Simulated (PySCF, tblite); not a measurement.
# C₄H₈ClFGeO, a solvent cluster: infrared bands, NMR shifts, interaction energy and electronic excitations, part 2 of 3

tblite 0.8.0 and PySCF 2.14.0. Atoms count from 0, parts from 1.

## (5) Counterpoise and decomposition: PBE0-D3(BJ)/def2-SVP

Job settings and geometry (Å):

```
{"job": {"kind": "inter", "xc": "PBE0", "basis": "def2-SVP", "disp": "d3bj", "pairs": false}, "charge": 0, "multiplicity": 1, "parts": [{"atoms": "0-12", "charge": 0, "multiplicity": 1}, {"atoms": "13-15", "charge": 0, "multiplicity": 1}]}
F     -2.079878    -0.546633     1.602900
C     -1.035042    -0.285599     0.782412
C     -0.027806    -1.134865     0.630747
Cl     0.035807    -2.653222     1.468809
C      1.103657    -0.795344    -0.279654
Ge     0.527437     0.942666    -1.076981
C     -1.085163     1.018436     0.065346
H      2.027224    -0.725714     0.296566
H      1.248402    -1.597337    -1.003794
H      1.543109     2.020264    -0.841349
H      0.273335     0.811196    -2.546618
H     -1.066956     1.838586     0.783636
H     -2.016796     1.105348    -0.492230
O     -0.662109     3.240761    -1.963993
H     -0.770289     4.031221    -1.431407
H     -0.684697     3.504628    -2.885863
```

Method: PBE0-D3(BJ)/def2-SVP interaction energy, counterpoise and uncorrected, gas phase.

The program printed:

```text
part 1, own basis, geometry of the cluster
coarse grid: 54584 points
cycle   1  E = -2791.7077706144  dE =  3.164e-01  |g| = 6.046e-01  |ddm| = 4.009e+00
cycle   2  E = -2791.6730172612  dE =  3.475e-02  |g| = 7.696e-01  |ddm| = 1.300e+00
cycle   3  E = -2791.7698846277  dE = -9.687e-02  |g| = 8.217e-02  |ddm| = 7.755e-01
cycle   4  E = -2791.7709317137  dE = -1.047e-03  |g| = 3.461e-02  |ddm| = 1.006e-01
cycle   5  E = -2791.7711508475  dE = -2.191e-04  |g| = 6.808e-03  |ddm| = 4.170e-02
cycle   6  E = -2791.7711598068  dE = -8.959e-06  |g| = 3.468e-03  |ddm| = 1.291e-02
cycle   7  E = -2791.7711625793  dE = -2.773e-06  |g| = 8.208e-04  |ddm| = 4.186e-03
final grid: 113456 points
cycle   8  E = -2791.7711910246  dE =  2.883e-07  |g| = 1.376e-03  |ddm| = 2.998e-03
cycle   9  E = -2791.7711898852  dE =  1.139e-06  |g| = 2.503e-03  |ddm| = 4.197e-03
cycle  10  E = -2791.7711915264  dE = -1.641e-06  |g| = 1.267e-04  |ddm| = 2.706e-03
cycle  11  E = -2791.7711915304  dE = -4.011e-09  |g| = 2.475e-05  |ddm| = 1.983e-04
cycle  12  E = -2791.7711915306  dE = -1.519e-10  |g| = 3.947e-06  |ddm| = 3.079e-05
converged SCF energy = -2791.7711915306

part 2, own basis, geometry of the cluster
coarse grid: 2328 points
cycle   1  E = -76.1833850254  dE = -2.408e-03  |g| = 6.504e-01  |ddm| = 1.382e+00
cycle   2  E = -76.1370058284  dE =  4.638e-02  |g| = 8.251e-01  |ddm| = 9.250e-01
cycle   3  E = -76.2611088538  dE = -1.241e-01  |g| = 2.264e-02  |ddm| = 5.400e-01
cycle   4  E = -76.2611981824  dE = -8.933e-05  |g| = 2.628e-03  |ddm| = 1.180e-02
cycle   5  E = -76.2611993584  dE = -1.176e-06  |g| = 3.181e-04  |ddm| = 1.608e-03
final grid: 21952 points
cycle   6  E = -76.2758559275  dE = -7.928e-06  |g| = 2.427e-03  |ddm| = 8.066e-03
cycle   7  E = -76.2758553348  dE =  5.927e-07  |g| = 3.051e-03  |ddm| = 3.424e-03
cycle   8  E = -76.2758569807  dE = -1.646e-06  |g| = 4.019e-05  |ddm| = 1.851e-03
cycle   9  E = -76.2758569811  dE = -4.056e-10  |g| = 7.252e-06  |ddm| = 4.429e-05
converged SCF energy = -76.2758569811

part 1, own basis, relaxed alone
coarse grid: 54584 points
cycle   1  E = -2791.7098073419  dE =  3.191e-01  |g| = 6.018e-01  |ddm| = 4.008e+00
cycle   2  E = -2791.6757822905  dE =  3.403e-02  |g| = 7.647e-01  |ddm| = 1.285e+00
cycle   3  E = -2791.7708149512  dE = -9.503e-02  |g| = 8.304e-02  |ddm| = 7.704e-01
cycle   4  E = -2791.7718897141  dE = -1.075e-03  |g| = 3.468e-02  |ddm| = 1.023e-01
cycle   5  E = -2791.7721101625  dE = -2.204e-04  |g| = 7.294e-03  |ddm| = 4.259e-02
cycle   6  E = -2791.7721202973  dE = -1.013e-05  |g| = 3.812e-03  |ddm| = 1.332e-02
cycle   7  E = -2791.7721236958  dE = -3.398e-06  |g| = 7.709e-04  |ddm| = 4.390e-03
final grid: 113456 points
cycle   8  E = -2791.7721379518  dE =  2.149e-07  |g| = 1.235e-03  |ddm| = 2.941e-03
cycle   9  E = -2791.7721370905  dE =  8.612e-07  |g| = 2.195e-03  |ddm| = 3.745e-03
cycle  10  E = -2791.7721383581  dE = -1.268e-06  |g| = 1.435e-04  |ddm| = 2.386e-03
cycle  11  E = -2791.7721383633  dE = -5.227e-09  |g| = 2.555e-05  |ddm| = 2.159e-04
cycle  12  E = -2791.7721383634  dE = -1.478e-10  |g| = 4.578e-06  |ddm| = 3.261e-05
converged SCF energy = -2791.7721383634

part 2, own basis, relaxed alone
coarse grid: 2328 points
cycle   1  E = -76.1835683324  dE = -2.287e-03  |g| = 6.502e-01  |ddm| = 1.382e+00
cycle   2  E = -76.1370471911  dE =  4.652e-02  |g| = 8.254e-01  |ddm| = 9.260e-01
cycle   3  E = -76.2612821280  dE = -1.242e-01  |g| = 2.261e-02  |ddm| = 5.407e-01
cycle   4  E = -76.2613712649  dE = -8.914e-05  |g| = 2.637e-03  |ddm| = 1.181e-02
cycle   5  E = -76.2613724495  dE = -1.185e-06  |g| = 3.199e-04  |ddm| = 1.617e-03
final grid: 21952 points
cycle   6  E = -76.2759517405  dE = -7.925e-06  |g| = 2.501e-03  |ddm| = 8.221e-03
cycle   7  E = -76.2759511009  dE =  6.396e-07  |g| = 3.152e-03  |ddm| = 3.549e-03
cycle   8  E = -76.2759528593  dE = -1.758e-06  |g| = 3.511e-05  |ddm| = 1.912e-03
cycle   9  E = -76.2759528596  dE = -3.466e-10  |g| = 3.906e-06  |ddm| = 4.243e-05
converged SCF energy = -76.2759528596

cluster
final grid: 135408 points
cycle   1  E = -2868.0541491068  dE = -9.103e-03  |g| = 4.890e-02  |ddm| = 7.620e-01
cycle   2  E = -2868.0539526921  dE =  1.964e-04  |g| = 6.279e-02  |ddm| = 1.141e-01
cycle   3  E = -2868.0547298226  dE = -7.771e-04  |g| = 5.425e-03  |ddm| = 6.061e-02
cycle   4  E = -2868.0547346292  dE = -4.807e-06  |g| = 3.504e-03  |ddm| = 9.912e-03
cycle   5  E = -2868.0547373757  dE = -2.746e-06  |g| = 1.015e-03  |ddm| = 4.623e-03
cycle   6  E = -2868.0547376562  dE = -2.805e-07  |g| = 2.598e-04  |ddm| = 1.625e-03
cycle   7  E = -2868.0547376687  dE = -1.257e-08  |g| = 5.804e-05  |ddm| = 3.010e-04
cycle   8  E = -2868.0547376692  dE = -4.165e-10  |g| = 1.338e-05  |ddm| = 6.055e-05
converged SCF energy = -2868.0547376692

part 1 in the basis of the cluster
final grid: 135408 points
cycle   1  E = -2791.7714194191  dE = -2.276e-04  |g| = 7.552e-04  |ddm| = 1.036e-01
cycle   2  E = -2791.7714196868  dE = -2.676e-07  |g| = 2.216e-04  |ddm| = 3.726e-03
cycle   3  E = -2791.7714196877  dE = -8.954e-10  |g| = 2.249e-04  |ddm| = 5.840e-04
cycle   4  E = -2791.7714196991  dE = -1.147e-08  |g| = 5.388e-05  |ddm| = 2.674e-04
cycle   5  E = -2791.7714196998  dE = -6.521e-10  |g| = 1.215e-05  |ddm| = 6.563e-05
converged SCF energy = -2791.7714196998

part 2 in the basis of the cluster
final grid: 135408 points
cycle   1  E = -76.2810357759  dE = -5.181e-03  |g| = 2.325e-02  |ddm| = 5.950e-01
cycle   2  E = -76.2810474144  dE = -1.164e-05  |g| = 2.668e-02  |ddm| = 3.798e-02
cycle   3  E = -76.2811746694  dE = -1.273e-04  |g| = 2.373e-03  |ddm| = 2.181e-02
cycle   4  E = -76.2811758994  dE = -1.230e-06  |g| = 1.051e-04  |ddm| = 2.331e-03
cycle   5  E = -76.2811759014  dE = -2.017e-09  |g| = 1.556e-05  |ddm| = 9.043e-05
cycle   6  E = -76.2811759014  dE = -5.248e-11  |g| = 1.823e-06  |ddm| = 1.617e-05
converged SCF energy = -76.2811759014

Interaction energy (kcal/mol)
  counterpoise       -2.500
  uncorrected        -5.982
  dispersion part    -1.156
  deformation         0.649
  binding            -1.851

Decomposition of the uncorrected value (kcal/mol)
  electrostatic      -7.786
  Pauli               9.041
  orbital            -6.081
  dispersion         -1.156

Charge of each part in the cluster: -0.026 0.026
```

Wall time 50 s (1 thread of AMD EPYC 9R45, shared host); peak memory 0.64 GiB.

Contacts at this geometry (a selection, picked against the atoms' radii; other short pairs can be missing):

```csv
atoms,distance (Å),kind (by distance and angle),angle (°)
Ge5···O13,2.74,tetrel bond,170
```

The decomposition goes in steps from the parts' own densities: electrostatics between them unchanged, then the rise on making their orbitals orthogonal (called Pauli here; it holds the exchange-correlation between the parts too, so it can be small or negative at long range), then orbital relaxation, then the dispersion term. Charges of the parts share the cluster's density out in proportion to the parts' own densities.

The SCF energies in the log hold no dispersion term; the tabulated energies do.

The parts:

```csv
part,SMILES,deformation (kcal/mol),HOMO alone (eV),charge in the cluster (e)
1,FC1=C(Cl)[CH2][GeH2][CH2]1,0.59,-6.81,-0.026
2,O,0.06,-8.28,0.026
```

0.12 electrons are displaced on forming the cluster; the change lies nearest to H9, H10 about 13 % each; Ge5 13 %; O13 9 %; C4, C6 about 7 % each.

## (6) Ultraviolet spectrum: CAM-B3LYP/def2-SVP

Settings changed since step 5:

```diff
@@ -1,2 +1,2 @@
-{"job": {"kind": "inter", "xc": "PBE0", "basis": "def2-SVP", "disp": "d3bj", "pairs": false}, "charge": 0, "multiplicity": 1, "parts": [{"atoms": "0-12", "charge": 0, "multiplicity": 1}, {"atoms": "13-15", "charge": 0, "multiplicity": 1}]}
+{"job": {"kind": "uv", "xc": "CAM-B3LYP", "basis": "def2-SVP", "nstates": 6, "ntriplets": 2, "ip": false}, "charge": 0, "multiplicity": 1, "parts": [{"atoms": "0-12", "charge": 0, "multiplicity": 1}, {"atoms": "13-15", "charge": 0, "multiplicity": 1}]}
 F     -2.079878    -0.546633     1.602900
```

Level: TDDFT CAM-B3LYP/def2-SVP, vertical, gas phase, core orbitals frozen in the response.

The program printed:

```text
coarse grid: 64712 points
cycle   1  E = -2868.6756980610  dE =  4.722e-01  |g| = 8.744e-01  |ddm| = 4.191e+00
cycle   2  E = -2868.6533928954  dE =  2.231e-02  |g| = 9.877e-01  |ddm| = 1.675e+00
cycle   3  E = -2868.8117550960  dE = -1.584e-01  |g| = 8.121e-02  |ddm| = 9.266e-01
cycle   4  E = -2868.8127417436  dE = -9.866e-04  |g| = 4.259e-02  |ddm| = 1.041e-01
cycle   5  E = -2868.8130600136  dE = -3.183e-04  |g| = 8.465e-03  |ddm| = 4.903e-02
cycle   6  E = -2868.8130738847  dE = -1.387e-05  |g| = 3.217e-03  |ddm| = 1.215e-02
cycle   7  E = -2868.8130760523  dE = -2.168e-06  |g| = 7.952e-04  |ddm| = 4.039e-03
final grid: 135408 points
cycle   8  E = -2868.8130804359  dE =  1.987e-08  |g| = 9.700e-04  |ddm| = 2.110e-03
cycle   9  E = -2868.8130802617  dE =  1.743e-07  |g| = 1.299e-03  |ddm| = 2.181e-03
cycle  10  E = -2868.8130806552  dE = -3.936e-07  |g| = 6.388e-05  |ddm| = 1.262e-03
cycle  11  E = -2868.8130806560  dE = -7.794e-10  |g| = 1.600e-05  |ddm| = 8.033e-05
converged SCF energy = -2868.8130806560

Static polarisability (au): isotropic 80.970, principal 59.069 79.773 104.068

Singlet excitations
state   eV       nm        f      main configurations
  1   6.6580    186.2   0.00556   H->L+4 0.39, H->L+3 0.35, H->L 0.14
  2   7.0324    176.3   0.24233   H->L+1 0.91
  3   7.1935    172.4   0.00507   H->L+2 0.43, H->L 0.42, H->L+3 0.11
  4   7.5620    164.0   0.00544   H->L+2 0.43, H->L+3 0.24, H->L 0.19
  5   7.6212    162.7   0.00212   H-1->L+1 0.94
  6   7.9864    155.2   0.05747   H-6->L 0.38, H-3->L 0.21, H-1->L 0.19

Triplet excitations (Tamm-Dancoff, eV): 4.3274 6.1132

== part 1 alone, relaxed ==
coarse grid: 54584 points
cycle   1  E = -2792.4005711366  dE =  4.705e-01  |g| = 6.471e-01  |ddm| = 3.951e+00
cycle   2  E = -2792.3918224505  dE =  8.749e-03  |g| = 7.381e-01  |ddm| = 1.306e+00
cycle   3  E = -2792.4744584601  dE = -8.264e-02  |g| = 7.539e-02  |ddm| = 7.131e-01
cycle   4  E = -2792.4753502751  dE = -8.918e-04  |g| = 3.679e-02  |ddm| = 9.448e-02
cycle   5  E = -2792.4755783989  dE = -2.281e-04  |g| = 6.271e-03  |ddm| = 4.080e-02
cycle   6  E = -2792.4755864290  dE = -8.030e-06  |g| = 2.609e-03  |ddm| = 1.046e-02
final grid: 113456 points
cycle   7  E = -2792.4755820245  dE =  1.045e-06  |g| = 3.411e-03  |ddm| = 6.391e-03
cycle   8  E = -2792.4755795871  dE =  2.437e-06  |g| = 4.644e-03  |ddm| = 7.675e-03
cycle   9  E = -2792.4755848271  dE = -5.240e-06  |g| = 1.677e-04  |ddm| = 4.514e-03
cycle  10  E = -2792.4755848325  dE = -5.434e-09  |g| = 3.189e-05  |ddm| = 1.892e-04
cycle  11  E = -2792.4755848328  dE = -2.992e-10  |g| = 1.513e-05  |ddm| = 7.065e-05
converged SCF energy = -2792.4755848328

Static polarisability (au): isotropic 74.442, principal 54.221 75.833 93.272

Singlet excitations
state   eV       nm        f      main configurations
  1   6.6778    185.7   0.00422   H->L+3 0.67, H->L 0.23
  2   7.0217    176.6   0.24839   H->L+1 0.90
  3   7.0776    175.2   0.00140   H->L 0.72, H->L+3 0.22
  4   7.3818    168.0   0.00345   H->L+2 0.96
  5   7.7819    159.3   0.00034   H-1->L+1 0.97
  6   8.1563    152.0   0.00674   H->L+4 0.97

Triplet excitations (Tamm-Dancoff, eV): 4.3150 6.1396

== part 2 alone, relaxed ==
coarse grid: 2328 points
cycle   1  E = -76.2384522278  dE = -3.490e-02  |g| = 6.386e-01  |ddm| = 1.370e+00
cycle   2  E = -76.2282322162  dE =  1.022e-02  |g| = 6.968e-01  |ddm| = 8.024e-01
cycle   3  E = -76.3131262724  dE = -8.489e-02  |g| = 2.310e-02  |ddm| = 4.249e-01
cycle   4  E = -76.3132154425  dE = -8.917e-05  |g| = 3.150e-03  |ddm| = 1.090e-02
cycle   5  E = -76.3132177911  dE = -2.349e-06  |g| = 4.419e-04  |ddm| = 2.654e-03
final grid: 21952 points
cycle   6  E = -76.3295277016  dE = -6.959e-06  |g| = 1.072e-03  |ddm| = 6.034e-03
cycle   7  E = -76.3295277628  dE = -6.119e-08  |g| = 1.005e-03  |ddm| = 1.216e-03
cycle   8  E = -76.3295279395  dE = -1.766e-07  |g| = 1.108e-04  |ddm| = 6.596e-04
cycle   9  E = -76.3295279422  dE = -2.711e-09  |g| = 7.073e-06  |ddm| = 9.296e-05
cycle  10  E = -76.3295279422  dE = -1.455e-11  |g| = 1.302e-06  |ddm| = 9.220e-06
converged SCF energy = -76.3295279422

Static polarisability (au): isotropic 5.142, principal 3.085 5.127 7.215

Singlet excitations
state   eV       nm        f      main configurations
  1   7.6660    161.7   0.01786   H->L 1.00
  2   9.6345    128.7   0.00000   H->L+1 0.99
  3   9.8255    126.2   0.07414   H-1->L 0.99
  4  11.8887    104.3   0.06072   H-1->L+1 0.99
  5  14.1507     87.6   0.28125   H-2->L 0.99
  6  17.2071     72.1   0.11640   H-2->L+1 0.97

Triplet excitations (Tamm-Dancoff, eV): 7.0000 8.9324
```

It took 44 s on 1 thread of AMD EPYC 9R45, shared host; peak memory 0.92 GiB.

Frontier orbitals and where they lie:

```csv
orbital,eV,atoms
HOMO−3,-10.33,"Cl3 22 %, H9 20 %, Ge5 20 %"
HOMO−2,-9.90,"Cl3 36 %, C6 24 %, Ge5 14 %"
HOMO−1,-9.04,"Cl3 35 %, C4 27 %, Ge5 19 %"
HOMO,-7.66,"C1 28 %, C2 27 %, Cl3 23 %"
LUMO,1.67,"H14 35 %, H15 31 %, O13 11 %"
LUMO+1,2.17,"C1 37 %, C2 35 %, H11 5 %"
LUMO+2,2.62,"Ge5 46 %, C6 10 %, H11 9 %"
```

With each of the 6 states as a Gaussian band of 0.4 eV half-width at 1/e, the curve within the window shown has maxima at 177 nm (ε 10,000), 157 nm (ε 2,500) L/(mol cm). Beyond the last state computed it falls off for lack of states. The curve at chosen wavelengths:

```tsv
nm	ε (L/mol/cm)
150	1340
152	1890
154	2307
157	2489
159	2386
161	2310
163	2491
165	3111
168	4962
170	6607
172	8233
174	9489
176	10100
179	9615
181	8513
183	7059
185	5511
187	4071
190	2356
192	1549
194	982
196	602
198	359
201	159
203	90
205	50
```

Further results of this job:

```csv
property,computed
dipole moment (D),5.81
polarisability (Å³),12.00
HOMO–LUMO gap (eV),9.33
−ε(HOMO) (eV),7.66
```

What binding changes (parts relaxed alone, same level, their own basis):

```csv
part,S1 alone (eV),f,α alone (Å³)
1,6.68,0.004,11.03
2,7.67,0.018,0.76
```

## (7) Counterpoise and decomposition: CAM-B3LYP-D3(BJ)/def2-SVP

Settings changed since step 6:

```diff
@@ -1,2 +1,2 @@
-{"job": {"kind": "uv", "xc": "CAM-B3LYP", "basis": "def2-SVP", "nstates": 6, "ntriplets": 2, "ip": false}, "charge": 0, "multiplicity": 1, "parts": [{"atoms": "0-12", "charge": 0, "multiplicity": 1}, {"atoms": "13-15", "charge": 0, "multiplicity": 1}]}
+{"job": {"kind": "inter", "xc": "CAM-B3LYP", "basis": "def2-SVP", "disp": "d3bj"}, "charge": 0, "multiplicity": 1, "parts": [{"atoms": "0-12", "charge": 0, "multiplicity": 1}, {"atoms": "13-15", "charge": 0, "multiplicity": 1}]}
 F     -2.079878    -0.546633     1.602900
```

Method: CAM-B3LYP-D3(BJ)/def2-SVP interaction energy, counterpoise and uncorrected, gas phase.

The program printed:

```text
part 1, own basis, geometry of the cluster
coarse grid: 54584 points
cycle   1  E = -2792.3987670560  dE =  4.674e-01  |g| = 6.491e-01  |ddm| = 3.951e+00
cycle   2  E = -2792.3902547307  dE =  8.512e-03  |g| = 7.406e-01  |ddm| = 1.315e+00
cycle   3  E = -2792.4735083291  dE = -8.325e-02  |g| = 7.541e-02  |ddm| = 7.149e-01
cycle   4  E = -2792.4744022756  dE = -8.939e-04  |g| = 3.690e-02  |ddm| = 9.491e-02
cycle   5  E = -2792.4746317920  dE = -2.295e-04  |g| = 6.257e-03  |ddm| = 4.085e-02
cycle   6  E = -2792.4746398050  dE = -8.013e-06  |g| = 2.543e-03  |ddm| = 1.047e-02
final grid: 113456 points
cycle   7  E = -2792.4746517083  dE =  9.767e-07  |g| = 3.321e-03  |ddm| = 6.314e-03
cycle   8  E = -2792.4746493817  dE =  2.327e-06  |g| = 4.529e-03  |ddm| = 7.528e-03
cycle   9  E = -2792.4746543711  dE = -4.989e-06  |g| = 1.632e-04  |ddm| = 4.430e-03
cycle  10  E = -2792.4746543763  dE = -5.214e-09  |g| = 3.214e-05  |ddm| = 1.895e-04
cycle  11  E = -2792.4746543766  dE = -2.910e-10  |g| = 1.531e-05  |ddm| = 6.953e-05
converged SCF energy = -2792.4746543766

part 2, own basis, geometry of the cluster
coarse grid: 2328 points
cycle   1  E = -76.2383550323  dE = -3.514e-02  |g| = 6.386e-01  |ddm| = 1.370e+00
cycle   2  E = -76.2281984187  dE =  1.016e-02  |g| = 6.965e-01  |ddm| = 8.014e-01
cycle   3  E = -76.3129917233  dE = -8.479e-02  |g| = 2.305e-02  |ddm| = 4.243e-01
cycle   4  E = -76.3130806720  dE = -8.895e-05  |g| = 3.143e-03  |ddm| = 1.092e-02
cycle   5  E = -76.3130830122  dE = -2.340e-06  |g| = 4.427e-04  |ddm| = 2.654e-03
final grid: 21952 points
cycle   6  E = -76.3294441910  dE = -6.996e-06  |g| = 1.133e-03  |ddm| = 5.832e-03
cycle   7  E = -76.3294442536  dE = -6.265e-08  |g| = 1.070e-03  |ddm| = 1.290e-03
cycle   8  E = -76.3294444536  dE = -2.000e-07  |g| = 1.131e-04  |ddm| = 6.969e-04
cycle   9  E = -76.3294444565  dE = -2.846e-09  |g| = 8.763e-06  |ddm| = 9.450e-05
cycle  10  E = -76.3294444565  dE = -2.072e-11  |g| = 1.702e-06  |ddm| = 1.052e-05
converged SCF energy = -76.3294444565

part 1, own basis, relaxed alone
coarse grid: 54584 points
cycle   1  E = -2792.4005711366  dE =  4.705e-01  |g| = 6.471e-01  |ddm| = 3.951e+00
cycle   2  E = -2792.3918224505  dE =  8.749e-03  |g| = 7.381e-01  |ddm| = 1.306e+00
cycle   3  E = -2792.4744584601  dE = -8.264e-02  |g| = 7.539e-02  |ddm| = 7.131e-01
cycle   4  E = -2792.4753502751  dE = -8.918e-04  |g| = 3.679e-02  |ddm| = 9.448e-02
cycle   5  E = -2792.4755783989  dE = -2.281e-04  |g| = 6.271e-03  |ddm| = 4.080e-02
cycle   6  E = -2792.4755864290  dE = -8.030e-06  |g| = 2.609e-03  |ddm| = 1.046e-02
final grid: 113456 points
cycle   7  E = -2792.4755820245  dE =  1.045e-06  |g| = 3.411e-03  |ddm| = 6.391e-03
cycle   8  E = -2792.4755795871  dE =  2.437e-06  |g| = 4.644e-03  |ddm| = 7.675e-03
cycle   9  E = -2792.4755848271  dE = -5.240e-06  |g| = 1.677e-04  |ddm| = 4.514e-03
cycle  10  E = -2792.4755848325  dE = -5.434e-09  |g| = 3.189e-05  |ddm| = 1.892e-04
cycle  11  E = -2792.4755848328  dE = -2.992e-10  |g| = 1.513e-05  |ddm| = 7.065e-05
converged SCF energy = -2792.4755848328

part 2, own basis, relaxed alone
coarse grid: 2328 points
cycle   1  E = -76.2384522278  dE = -3.490e-02  |g| = 6.386e-01  |ddm| = 1.370e+00
cycle   2  E = -76.2282322162  dE =  1.022e-02  |g| = 6.968e-01  |ddm| = 8.024e-01
cycle   3  E = -76.3131262724  dE = -8.489e-02  |g| = 2.310e-02  |ddm| = 4.249e-01
cycle   4  E = -76.3132154425  dE = -8.917e-05  |g| = 3.150e-03  |ddm| = 1.090e-02
cycle   5  E = -76.3132177911  dE = -2.349e-06  |g| = 4.419e-04  |ddm| = 2.654e-03
final grid: 21952 points
cycle   6  E = -76.3295277016  dE = -6.959e-06  |g| = 1.072e-03  |ddm| = 6.034e-03
cycle   7  E = -76.3295277628  dE = -6.119e-08  |g| = 1.005e-03  |ddm| = 1.216e-03
cycle   8  E = -76.3295279395  dE = -1.766e-07  |g| = 1.108e-04  |ddm| = 6.596e-04
cycle   9  E = -76.3295279422  dE = -2.711e-09  |g| = 7.073e-06  |ddm| = 9.296e-05
cycle  10  E = -76.3295279422  dE = -1.455e-11  |g| = 1.302e-06  |ddm| = 9.220e-06
converged SCF energy = -76.3295279422

cluster
final grid: 135408 points
cycle   1  E = -2868.8125126545  dE = -9.460e-03  |g| = 4.154e-02  |ddm| = 7.467e-01
cycle   2  E = -2868.8127913516  dE = -2.787e-04  |g| = 3.901e-02  |ddm| = 1.016e-01
cycle   3  E = -2868.8130704685  dE = -2.791e-04  |g| = 5.657e-03  |ddm| = 3.909e-02
cycle   4  E = -2868.8130795178  dE = -9.049e-06  |g| = 2.045e-03  |ddm| = 1.198e-02
cycle   5  E = -2868.8130805177  dE = -9.998e-07  |g| = 7.586e-04  |ddm| = 3.342e-03
cycle   6  E = -2868.8130806453  dE = -1.276e-07  |g| = 1.868e-04  |ddm| = 1.015e-03
cycle   7  E = -2868.8130806547  dE = -9.424e-09  |g| = 7.621e-05  |ddm| = 3.235e-04
cycle   8  E = -2868.8130806560  dE = -1.291e-09  |g| = 1.829e-05  |ddm| = 1.095e-04
cycle   9  E = -2868.8130806561  dE = -9.322e-11  |g| = 5.298e-06  |ddm| = 3.610e-05
converged SCF energy = -2868.8130806561

part 1 in the basis of the cluster
final grid: 135408 points
cycle   1  E = -2792.4748905631  dE = -2.368e-04  |g| = 1.578e-03  |ddm| = 9.925e-02
cycle   2  E = -2792.4748918063  dE = -1.243e-06  |g| = 2.123e-04  |ddm| = 7.366e-03
cycle   3  E = -2792.4748918221  dE = -1.581e-08  |g| = 1.711e-04  |ddm| = 8.543e-04
cycle   4  E = -2792.4748918277  dE = -5.643e-09  |g| = 3.200e-05  |ddm| = 1.854e-04
cycle   5  E = -2792.4748918279  dE = -1.974e-10  |g| = 6.040e-06  |ddm| = 4.039e-05
converged SCF energy = -2792.4748918279

part 2 in the basis of the cluster
final grid: 135408 points
cycle   1  E = -76.3356694798  dE = -6.226e-03  |g| = 2.549e-02  |ddm| = 6.257e-01
cycle   2  E = -76.3358951322  dE = -2.257e-04  |g| = 1.877e-02  |ddm| = 7.105e-02
cycle   3  E = -76.3359601742  dE = -6.504e-05  |g| = 5.823e-03  |ddm| = 2.067e-02
cycle   4  E = -76.3359685781  dE = -8.404e-06  |g| = 1.842e-04  |ddm| = 7.494e-03
cycle   5  E = -76.3359685947  dE = -1.653e-08  |g| = 2.538e-05  |ddm| = 4.214e-04
cycle   6  E = -76.3359685949  dE = -2.545e-10  |g| = 4.805e-06  |ddm| = 4.607e-05
converged SCF energy = -76.3359685949

Interaction energy (kcal/mol)
  counterpoise       -2.510
  uncorrected        -6.754
  dispersion part    -1.117
  deformation         0.633
  binding            -1.877

Decomposition of the uncorrected value (kcal/mol)
  electrostatic      -7.930
  Pauli               8.585
  orbital            -6.293
  dispersion         -1.117

Charge of each part in the cluster: -0.023 0.023
```

It took 32 s on 1 thread of AMD EPYC 9R45, shared host; peak memory 0.71 GiB.

Counterpoise interaction energy: -2.51 kcal/mol.

(Continued in part 3 of 3.)
